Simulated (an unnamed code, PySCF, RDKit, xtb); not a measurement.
# MoH3ClO3F2: ranking a sample of isomers

A sample of isomers of MoH3ClO3F2 is drawn. Aim: find which of them has the lowest free energy at 298.15 K, then its properties. The sample is small against all isomers, and the most stable one of this formula need not be in it. One structure proposed beforehand is put among the starts (marked given), to see whether the search confirms or beats it.

The funnel: GFN2-xTB relaxations, single points with a density functional, relaxations at PBE0-D4/def2-SVP, harmonic vibrations (at GFN2-xTB), and a last energy at a higher level. All values are calculated.

1 further run of the same task is left out (set aside as unsound or not needed).

## (1) Possible bonding patterns

Isomers were drawn by moving bonds and hydrogen atoms under normal valences; this is a sample, not all of them. O–O, O–halogen and N–halogen bonds and N–N–N chains are not drawn. That gives 1 candidate.

```csv
label,SMILES,spin
c005,[OH][Mo]([OH])([OH])([F])([F])[Cl],singlet
```

Candidates are built by distance geometry, with a force field where one applies, in up to four conformers (letters a to d). 6 more come from a given structure, shaken or with two atoms exchanged.

## (2) Search with GFN2-xTB

All 10 starts are relaxed the same way. One of them, c269 (given structure shaken), in full:

The input, start.xyz:

```xyz
10
c269
Cl    -1.845132     1.156082    -1.152176
F     -1.969418     0.193985     1.371456
F      0.120882     1.894348     0.510661
Mo     0.293493     0.428209     0.044077
O     -0.875481    -1.370414    -0.485333
O      0.810552    -0.504495     1.424973
O      1.127031     0.645585    -1.355897
H     -1.277173    -1.521233    -0.835463
H      1.916062    -0.391584     2.300481
H      1.962332     0.367181    -1.883378
```

Command:

```sh
$ xtb start.xyz --gfn 2 --opt
```

The program printed (excerpt; [...] marks lines left out):

```text
* xtb version 6.7.1
[...]
          :  # basis functions                  43          :
[...]
          :  # electrons                        48          :
[...]
          :  Hamiltonian                  GFN2-xTB          :
[...]
          :  net charge                          0          :
          :  unpaired electrons                  0          :
[...]
   *** convergence criteria satisfied after 21 iterations ***
[...]
   *** GEOMETRY OPTIMIZATION CONVERGED AFTER 29 ITERATIONS ***
[...]
   *** convergence criteria satisfied after 3 iterations ***
[...]
         ::                     SUMMARY                     ::
         :::::::::::::::::::::::::::::::::::::::::::::::::::::
         :: total energy             -30.046722452916 Eh    ::
         :: gradient norm              0.000960647677 Eh/a0 ::
         :: HOMO-LUMO gap              3.984485370570 eV    ::
         ::.................................................::
         :: SCC energy               -30.139339815126 Eh    ::
         :: -> isotropic ES            0.190690189710 Eh    ::
         :: -> anisotropic ES         -0.006914789585 Eh    ::
         :: -> anisotropic XC         -0.006612748891 Eh    ::
         :: -> dispersion             -0.008439178796 Eh    ::
         :: repulsion energy           0.092617362210 Eh    ::
         :: add. restraining           0.000000000000 Eh    ::
         :: total charge              -0.000000000000 e     ::
         :::::::::::::::::::::::::::::::::::::::::::::::::::::
[...]
        24        2.0000           -0.4265154             -11.6061 (HOMO)
        25                         -0.2800882              -7.6216 (LUMO)
[...]
     #   Z          covCN         q      C6AA      α(0)
     1  17          0.840    -0.264   107.497    15.861
     2   9          0.737    -0.368    13.131     4.280
     3   9          0.737    -0.368    13.133     4.280
     4  42          4.722     1.421   312.619    36.365
     5   8          1.609    -0.511    23.145     6.493
     6   8          1.609    -0.510    23.138     6.492
     7   8          1.609    -0.511    23.153     6.494
     8   1          0.806     0.372     0.540     1.154
     9   1          0.806     0.369     0.546     1.161
    10   1          0.806     0.371     0.540     1.154
[...]
     #   Z sym  total        # sym  WBO       # sym  WBO       # sym  WBO
 ---------------------------------------------------------------------------
     1  17      1.294 --     4      1.070
     2   9      1.116 --     4      0.933
     3   9      1.116 --     4      0.933
     4  42      6.655 --     5      1.217     7      1.217     6      1.198
                             1      1.070     2      0.933     3      0.933
     5   8      2.292 --     4      1.217     8      0.828
     6   8      2.280 --     4      1.198     9      0.830
     7   8      2.292 --     4      1.217    10      0.828
     8   1      0.862 --     5      0.828
     9   1      0.864 --     6      0.830
    10   1      0.862 --     7      0.828
 ---------------------------------------------------------------------------
[...]
molecular dipole:
                 x           y           z       tot (Debye)
 q only:        1.335      -1.666      -0.551
   full:        1.693      -1.933      -0.271       6.566
molecular quadrupole (traceless):
[...]
          | TOTAL ENERGY              -30.046722452916 Eh   |
          | GRADIENT NORM               0.000960647677 Eh/α |
          | HOMO-LUMO GAP               3.984485370570 eV   |
           -------------------------------------------------
[...]
```

## (3) What the search left

10 of the 10 relaxations converged; 7 ended on a minimum already found. 3 distinct structures remain:

```csv
label,start,SMILES after,spin,energy (kcal/mol),note
c005b,drawn,[OH][Mo]([OH])([OH])([F])([F])[Cl],singlet,0.0,
c748,altered,[ClH].[O][Mo]([OH])([OH])([F])[F] ‡,singlet,24.9,loosely bound
c385,altered,[OH][Mo]([OH])([OH])([F])([F])[Cl],triplet,82.0,
```

‡ marks the bonded skeleton alone, with all bonds drawn single: no Lewis structure was assigned that passes a check against the bond lengths.

GFN2-xTB has no spin polarisation, so it can't rank spin states and is rough for open shells.

## (4) Single points on the low minima

A choice of the minima (the low ones first, few conformers of a pattern, up to a cap) and the lowest that fell apart get a single point at r2SCAN-D4/def2-SVP on the tight-binding geometry, and one at HF/STO-3G for comparison. The lowest singlets are also tried as triplets at the same geometry (label ending in t). The first, c005b:

The input, input.yaml:

```yaml
crystal:
  periodic: [false, false, false]
  atoms:
    - {symbol: Cl, position_ang: [-2.816762, -0.748634, 3.818170]}
    - {symbol: F, position_ang: [-2.548195, -0.806426, 1.028872]}
    - {symbol: F, position_ang: [-2.289591, 1.392192, 2.089128]}
    - {symbol: Mo, position_ang: [-1.364302, -0.150715, 2.221909]}
    - {symbol: O, position_ang: [-0.329708, 0.588714, 3.420079]}
    - {symbol: O, position_ang: [-0.391940, 0.403321, 0.837655]}
    - {symbol: O, position_ang: [-0.602015, -1.720706, 2.307969]}
    - {symbol: H, position_ang: [0.134596, 1.082659, 4.098952]}
    - {symbol: H, position_ang: [-0.129217, 0.775447, -0.004367]}
    - {symbol: H, position_ang: [-0.306293, -2.633441, 2.313859]}
basis:
  gaussian:
    orbitals: def2-SVP
total_charge: 0
hamiltonian:
  xc: {name: r2SCAN}
  dispersion: d4
scf:
  lower_state_search: "off"
output:
  orbitals: {seedname: orbitals}
```

Command:

```sh
$ dft run input.yaml --threads 2 --pin off --max-ram 6090MiB --events-out events.jsonl --progress --plain --runs-dir runs
```

The program printed (excerpt; [...] marks lines left out):

```text
Warning: RAYON_NUM_THREADS=2 ignored (pool sized by the plan → 2); use --threads N
Functional definition: r2SCAN
  name "r2SCAN"
[...]
1397 factors; their error is unknown
[...]
mean field -25988.94335573 eV, -955.0760523847 hartree, gradient 4.0e-6 eV, S^2 0.000000; 0 other end points of the search recorded, 0 dependent functions left out
reference -25988.94338353 eV, -955.0760534061 hartree; 38, 38 occupied and 96, 96 virtual orbitals, 1397 factors
Total energy: -25989.01464037 eV, -955.0786720466 hartree
Checks for a lower state left out: stability, starts, cluster_reference, orbital_swaps, neighbouring_geometries, increment
```

Wall time 3.6 s (2 threads of Arm Neoverse V2, shared host); peak memory 0.18 GiB.

Relative energies in kcal/mol, each column from its lowest structure that stays in one piece:

```csv
label,SMILES,spin,GFN2-xTB,HF/STO-3G,r2SCAN-D4/def2-SVP
c748,[ClH].[O][Mo]([OH])([OH])([F])[F] ‡,singlet,24.9,15.8,-10.2
c005b,[OH][Mo]([OH])([OH])([F])([F])[Cl],singlet,0.0,0.0,0.0
c385,[OH][Mo]([OH])([OH])([F])([F])[Cl],triplet,82.0,13.5,36.4
c748t,[ClH].[O][Mo]([OH])([OH])([F])[F] ‡,triplet,–,–,97.6
```

‡ marks the bonded skeleton alone, with all bonds drawn single: no Lewis structure was assigned that passes a check against the bond lengths.

## (5) Third filter: density-functional geometries

3 candidates are relaxed at PBE0-D4/def2-SVP (chosen among the lowest in one piece, with other spins of them). The first, c005b:

input.yaml, as its differences from that of step 4:

```diff
@@ -1 +1,4 @@
+basis:
+  gaussian:
+    orbitals: def2-SVP
 crystal:
@@ -13,8 +16,5 @@
     - {symbol: H, position_ang: [-0.306293, -2.633441, 2.313859]}
-basis:
-  gaussian:
-    orbitals: def2-SVP
 total_charge: 0
 hamiltonian:
-  xc: {name: r2SCAN}
+  xc: pbe0
   dispersion: d4
@@ -22,3 +22,3 @@
   lower_state_search: "off"
-output:
-  orbitals: {seedname: orbitals}
+relax:
+  f_tol: 0.006
```

Command:

```sh
$ dft run input.yaml --threads 2 --pin off --max-ram 6090MiB --events-out events.jsonl --progress --plain --runs-dir runs
```

The program printed (excerpt; [...] marks lines left out):

```text
Warning: RAYON_NUM_THREADS=2 ignored (pool sized by the plan → 2); use --threads N
[...]
Functional definition: PBE0
  name "PBE0"
[...]
1405 factors; integrals over basis functions are off by at most 1.9e-4 eV
[...]
mean field -25976.96144284 eV, -954.6357252074 hartree, gradient 3.2e-6 eV, S^2 0.000000; 0 other end points of the search recorded, 0 dependent functions left out
[...]
reference -25976.96150073 eV, -954.6357273350 hartree; 38, 38 occupied and 96, 96 virtual orbitals, 1405 factors
relax step   1: F+E_penalty+E_count = -25977.21368687 eV  Δ(F+E_penalty+E_count) = +0.000e0 eV  max|allowed force component| = 2.988e0 eV/Å  Δτ_max = 0.0000 Å  (20 SCF iters, accepted)
[...]
relax step   3: F+E_penalty+E_count = -25977.73670981 eV  Δ(F+E_penalty+E_count) = -3.065e-2 eV  max|allowed force component| = 3.760e-1 eV/Å  Δτ_max = 0.0669 Å  (25 SCF iters, accepted)
[...]
Atom 1 at    -2.436908    -0.833527     1.003733 Å, force    -0.000141    -0.003747    -0.001613 eV/Å
Atom 2 at    -2.172955     1.407575     2.082621 Å, force     0.000498     0.003538     0.002149 eV/Å
Atom 3 at    -1.160787    -0.156472     2.184546 Å, force     0.004354    -0.001990     0.002357 eV/Å
Atom 4 at    -0.117323     0.614011     3.469490 Å, force    -0.000718    -0.000130    -0.000961 eV/Å
Atom 5 at    -0.202646     0.431760     0.728092 Å, force    -0.004607    -0.001078     0.002847 eV/Å
Atom 6 at    -0.403539    -1.813799     2.300847 Å, force    -0.000326     0.001103    -0.000717 eV/Å
Atom 7 at    -0.226827     1.184913     4.239578 Å, force    -0.001860    -0.001988    -0.001603 eV/Å
Atom 8 at    -0.523181     0.857522    -0.079045 Å, force     0.001440     0.000250    -0.000806 eV/Å
Atom 9 at    -0.689141    -2.733970     2.352631 Å, force    -0.001397     0.003019     0.000754 eV/Å
Dipole moment:     0.632307    -0.048072    -0.055051 e Å
Checks for a lower state left out: stability, starts, cluster_reference, orbital_swaps, neighbouring_geometries, increment
```

Run time: 36 s. Hardware: 2 threads of Arm Neoverse V2, shared host; peak memory 0.35 GiB.

Energy change by step (eV): 0.0000, -0.4924, -0.5230, -0.5949, -0.6315, -0.7241, -0.7670, -0.7704, -0.7708, -0.7709.

After the run. Bond lengths: Cl1–Mo4 2.357 Å, F2–Mo4 1.866 Å, F3–Mo4 1.866 Å, Mo4–O5 1.826 Å, Mo4–O6 1.840 Å, Mo4–O7 1.826 Å, O5–H8 0.965 Å, O6–H9 0.967 Å, O7–H10 0.965 Å. Some angles: Cl1–Mo4–F2 84.4°, Cl1–Mo4–F3 84.4°, Cl1–Mo4–O5 89.4°, Cl1–Mo4–O6 170.2°, Cl1–Mo4–O7 89.4°, F2–Mo4–F3 84.2°, F2–Mo4–O5 171.7°, F2–Mo4–O6 88.4°, F2–Mo4–O7 89.7°, F3–Mo4–O5 89.7°.

## (6) Ranking at PBE0-D4/def2-SVP

```csv
label,spin,r2SCAN-D4/def2-SVP (kcal/mol),"PBE0-D4/def2-SVP, relaxed (kcal/mol)",time,note
c748,singlet,-10.2,0.0,2.3 min,fell apart ([ClH].[O][Mo]([OH])([OH])([F])[F] ‡)
c005b,singlet,0.0,12.7,36 s,
c385,triplet,36.4,46.4,2.3 min,
```

‡ marks the bonded skeleton alone, with all bonds drawn single: no Lewis structure was assigned that passes a check against the bond lengths.

c748: Bond lengths: F2–Mo4 1.890 Å, F3–Mo4 1.869 Å, Mo4–O5 1.844 Å, Mo4–O6 1.645 Å, Mo4–O7 1.863 Å, O5–H8 0.970 Å, Cl1–H9 1.300 Å, O7–H10 0.966 Å. Some angles: F2–Mo4–F3 80.8°, F2–Mo4–O5 89.2°, F2–Mo4–O6 105.1°, F2–Mo4–O7 148.2°, F3–Mo4–O5 151.2°, F3–Mo4–O6 105.7°, F3–Mo4–O7 83.1°, O5–Mo4–O6 103.0°, O5–Mo4–O7 92.0°, O6–Mo4–O7 105.6°.

c005b: Bond lengths: Cl1–Mo4 2.357 Å, F2–Mo4 1.866 Å, F3–Mo4 1.866 Å, Mo4–O5 1.826 Å, Mo4–O6 1.840 Å, Mo4–O7 1.826 Å, O5–H8 0.965 Å, O6–H9 0.967 Å, O7–H10 0.965 Å. Some angles: Cl1–Mo4–F2 84.4°, Cl1–Mo4–F3 84.4°, Cl1–Mo4–O5 89.4°, Cl1–Mo4–O6 170.2°, Cl1–Mo4–O7 89.4°, F2–Mo4–F3 84.2°, F2–Mo4–O5 171.7°, F2–Mo4–O6 88.4°, F2–Mo4–O7 89.7°, F3–Mo4–O5 89.7°.

c385: Bond lengths: Cl1–Mo4 2.599 Å, F2–Mo4 1.869 Å, F3–Mo4 1.843 Å, Mo4–O5 1.820 Å, Mo4–O6 1.849 Å, Mo4–O7 2.078 Å, O5–H8 0.967 Å, O6–H9 0.972 Å, O7–H10 0.972 Å. Some angles: Cl1–Mo4–F2 113.5°, Cl1–Mo4–F3 79.0°, Cl1–Mo4–O5 79.4°, Cl1–Mo4–O6 157.6°, Cl1–Mo4–O7 61.2°, F2–Mo4–F3 89.9°, F2–Mo4–O5 97.6°, F2–Mo4–O6 88.7°, F2–Mo4–O7 171.7°, F3–Mo4–O5 158.4°.

## (7) Vibrations and thermal terms

The lowest few in one piece go on as finalists (c748 drops out). In this search the thermal terms come from GFN2-xTB at its own nearest minimum. The first, c005b:

The input, start.xyz:

```xyz
10
c005b
Cl    -2.710118    -0.775602     3.849733
F     -2.436908    -0.833527     1.003733
F     -2.172955     1.407575     2.082621
Mo    -1.160787    -0.156472     2.184546
O     -0.117323     0.614011     3.469490
O     -0.202646     0.431760     0.728092
O     -0.403539    -1.813799     2.300847
H     -0.226827     1.184913     4.239578
H     -0.523181     0.857522    -0.079045
H     -0.689141    -2.733970     2.352631
```

Command:

```sh
$ xtb start.xyz --gfn 2 --ohess tight
```

The program printed (excerpt; [...] marks lines left out):

```text
* xtb version 6.7.1
[...]
          :  # basis functions                  43          :
[...]
          :  # electrons                        48          :
[...]
          :  Hamiltonian                  GFN2-xTB          :
[...]
          :  net charge                          0          :
          :  unpaired electrons                  0          :
[...]
   *** convergence criteria satisfied after 18 iterations ***
[...]
   *** GEOMETRY OPTIMIZATION CONVERGED AFTER 18 ITERATIONS ***
[...]
   *** convergence criteria satisfied after 3 iterations ***
[...]
         ::                     SUMMARY                     ::
         :::::::::::::::::::::::::::::::::::::::::::::::::::::
         :: total energy             -30.046721990942 Eh    ::
         :: gradient norm              0.000748847687 Eh/a0 ::
         :: HOMO-LUMO gap              3.982306019727 eV    ::
         ::.................................................::
         :: SCC energy               -30.139154128687 Eh    ::
         :: -> isotropic ES            0.190680842133 Eh    ::
         :: -> anisotropic ES         -0.006925584606 Eh    ::
         :: -> anisotropic XC         -0.006555465415 Eh    ::
         :: -> dispersion             -0.008439099149 Eh    ::
         :: repulsion energy           0.092432137745 Eh    ::
         :: add. restraining           0.000000000000 Eh    ::
         :: total charge               0.000000000000 e     ::
         :::::::::::::::::::::::::::::::::::::::::::::::::::::
[...]
        24        2.0000           -0.4270520             -11.6207 (HOMO)
        25                         -0.2807043              -7.6384 (LUMO)
[...]
molecular dipole:
                 x           y           z       tot (Debye)
 q only:        2.172      -0.282       0.053
   full:        2.543      -0.161      -0.288       6.517
molecular quadrupole (traceless):
[...]
          | TOTAL ENERGY              -30.046721991010 Eh   |
          | TOTAL ENTHALPY            -29.992414483294 Eh   |
          | TOTAL FREE ENERGY         -30.038159649774 Eh   |
          | GRADIENT NORM               0.000748464493 Eh/α |
[...]
```

## (8) Thermal terms of the finalists

As xtb prints them, at 298.15 K, with its own treatment of low modes:

```csv
label,SMILES,spin,lowest mode (cm⁻¹),zero-point (kcal/mol),G − E (kcal/mol)
c005b,[OH][Mo]([OH])([OH])([F])([F])[Cl],singlet,158,27.0,5.4
c385,[OH][Mo]([OH])([OH])([F])([F])[Cl],triplet,100,26.2,3.6
```

## (9) The final energy

Each finalist gets a single point at CCSD(T)/def2-SVP + MP2/def2-TZVPP - MP2/def2-SVP.

c005b, CCSD(T)/def2-SVP:

The input, input.yaml:

```yaml
crystal:
  periodic: [false, false, false]
  atoms:
    - {symbol: Cl, position_ang: [-2.710118, -0.775602, 3.849733]}
    - {symbol: F, position_ang: [-2.436908, -0.833527, 1.003733]}
    - {symbol: F, position_ang: [-2.172955, 1.407575, 2.082621]}
    - {symbol: Mo, position_ang: [-1.160787, -0.156472, 2.184546]}
    - {symbol: O, position_ang: [-0.117323, 0.614011, 3.469490]}
    - {symbol: O, position_ang: [-0.202646, 0.431760, 0.728092]}
    - {symbol: O, position_ang: [-0.403539, -1.813799, 2.300847]}
    - {symbol: H, position_ang: [-0.226827, 1.184913, 4.239578]}
    - {symbol: H, position_ang: [-0.523181, 0.857522, -0.079045]}
    - {symbol: H, position_ang: [-0.689141, -2.733970, 2.352631]}
basis:
  gaussian:
    orbitals: def2-SVP
correlation:
  method: ccsd_t
  frozen_orbitals: {H: 0, Cl: 5, O: 1, F: 1, Mo: 0}
```

Command:

```sh
$ dft run input.yaml --threads 2 --pin off --max-ram 6090MiB --events-out events.jsonl --progress --plain --runs-dir runs
```

The program printed (excerpt; [...] marks lines left out):

```text
Warning: RAYON_NUM_THREADS=2 ignored (pool sized by the plan → 2); use --threads N
Functional definition: HF
  name "HF"
[...]
1282 factors; integrals over basis functions are off by at most 9.3e-4 eV
[...]
mean field -25899.49137486 eV, -951.7887527205 hartree, gradient 5.1e-6 eV, S^2 0.000000; 2 other end points of the search recorded, 0 dependent functions left out
10 core orbitals not correlated: weight in the atoms' cores, before any rotation towards them, 1.000 or more for the frozen orbitals, at most 0.000 for the correlated occupied ones
reference -25899.49137486 eV, -951.7887527205 hartree; 28, 28 occupied and 96, 96 virtual orbitals, 1282 factors
second order -41.89133107 eV of doubles, -0.00000000 eV of singles
cycle   1  -38.39218434 eV  change     3.5e0 eV  update   3.4e-1
[...]
cycle  15  -40.73816752 eV  change    1.3e-5 eV  update   9.0e-6
perturbative correction -1.78916164 eV, -0.0657504775 hartree
Total energy: -25942.01870402 eV, -953.3516032410 hartree
```

Wall time 71 s (2 threads of Arm Neoverse V2, shared host); peak memory 1.2 GiB.

## (10) c005b at MP2/def2-TZVPP

The input, input.yaml:

```yaml
crystal:
  periodic: [false, false, false]
  atoms:
    - symbol: Cl
      position_ang: [-2.710118, -0.775602, 3.849733]
    - symbol: F
      position_ang: [-2.436908, -0.833527, 1.003733]
    - symbol: F
      position_ang: [-2.172955, 1.407575, 2.082621]
    - symbol: Mo
      position_ang: [-1.160787, -0.156472, 2.184546]
    - symbol: O
      position_ang: [-0.117323, 0.614011, 3.469490]
    - symbol: O
      position_ang: [-0.202646, 0.431760, 0.728092]
    - symbol: O
      position_ang: [-0.403539, -1.813799, 2.300847]
    - symbol: H
      position_ang: [-0.226827, 1.184913, 4.239578]
    - symbol: H
      position_ang: [-0.523181, 0.857522, -0.079045]
    - symbol: H
      position_ang: [-0.689141, -2.733970, 2.352631]
basis:
  gaussian:
    orbitals: def2-TZVPP
correlation:
  method: mp2
  frozen_orbitals: {H: 0, Cl: 5, O: 1, F: 1, Mo: 0}
```

Command:

```sh
$ dft run input.yaml --threads 2 --pin off --max-ram 6090MiB --events-out events.jsonl --progress --plain --runs-dir runs
```

The program printed:

```text
Warning: RAYON_NUM_THREADS=2 ignored (pool sized by the plan → 2); use --threads N
[... 2 set-up lines as earlier in the session ...]
  exchange = exact_x
  correlation = 0
1917 factors; integrals over basis functions are off by at most 6.5e-4 eV
mean field evaluation 1: about -25905.4914 eV, gradient 9.1e1 eV
mean field evaluation 2: about -25905.8791 eV, gradient 9.1e1 eV
mean field evaluation 4: about -25919.3771 eV, gradient 1.2e1 eV
mean field evaluation 8: about -25919.6803 eV, gradient 1.3e0 eV
mean field evaluation 16: about -25919.6873 eV, gradient 1.3e-6 eV
mean field -25919.68725517 eV, -952.5309376323 hartree, gradient 1.5e-6 eV, S^2 0.000000; 2 other end points of the search recorded, 0 dependent functions left out
10 core orbitals not correlated: weight in the atoms' cores, before any rotation towards them, 1.000 or more for the frozen orbitals, at most 0.000 for the correlated occupied ones
reference -25919.68725517 eV, -952.5309376323 hartree; 28, 28 occupied and 257, 257 virtual orbitals, 1917 factors
second order -55.54736170 eV of doubles, -0.00000000 eV of singles
Total energy: -25975.23461687 eV, -954.5722655235 hartree
```

Run time: 14 s. Hardware: 2 threads of Arm Neoverse V2, shared host; peak memory 0.96 GiB.

[end of part 1 of 2]
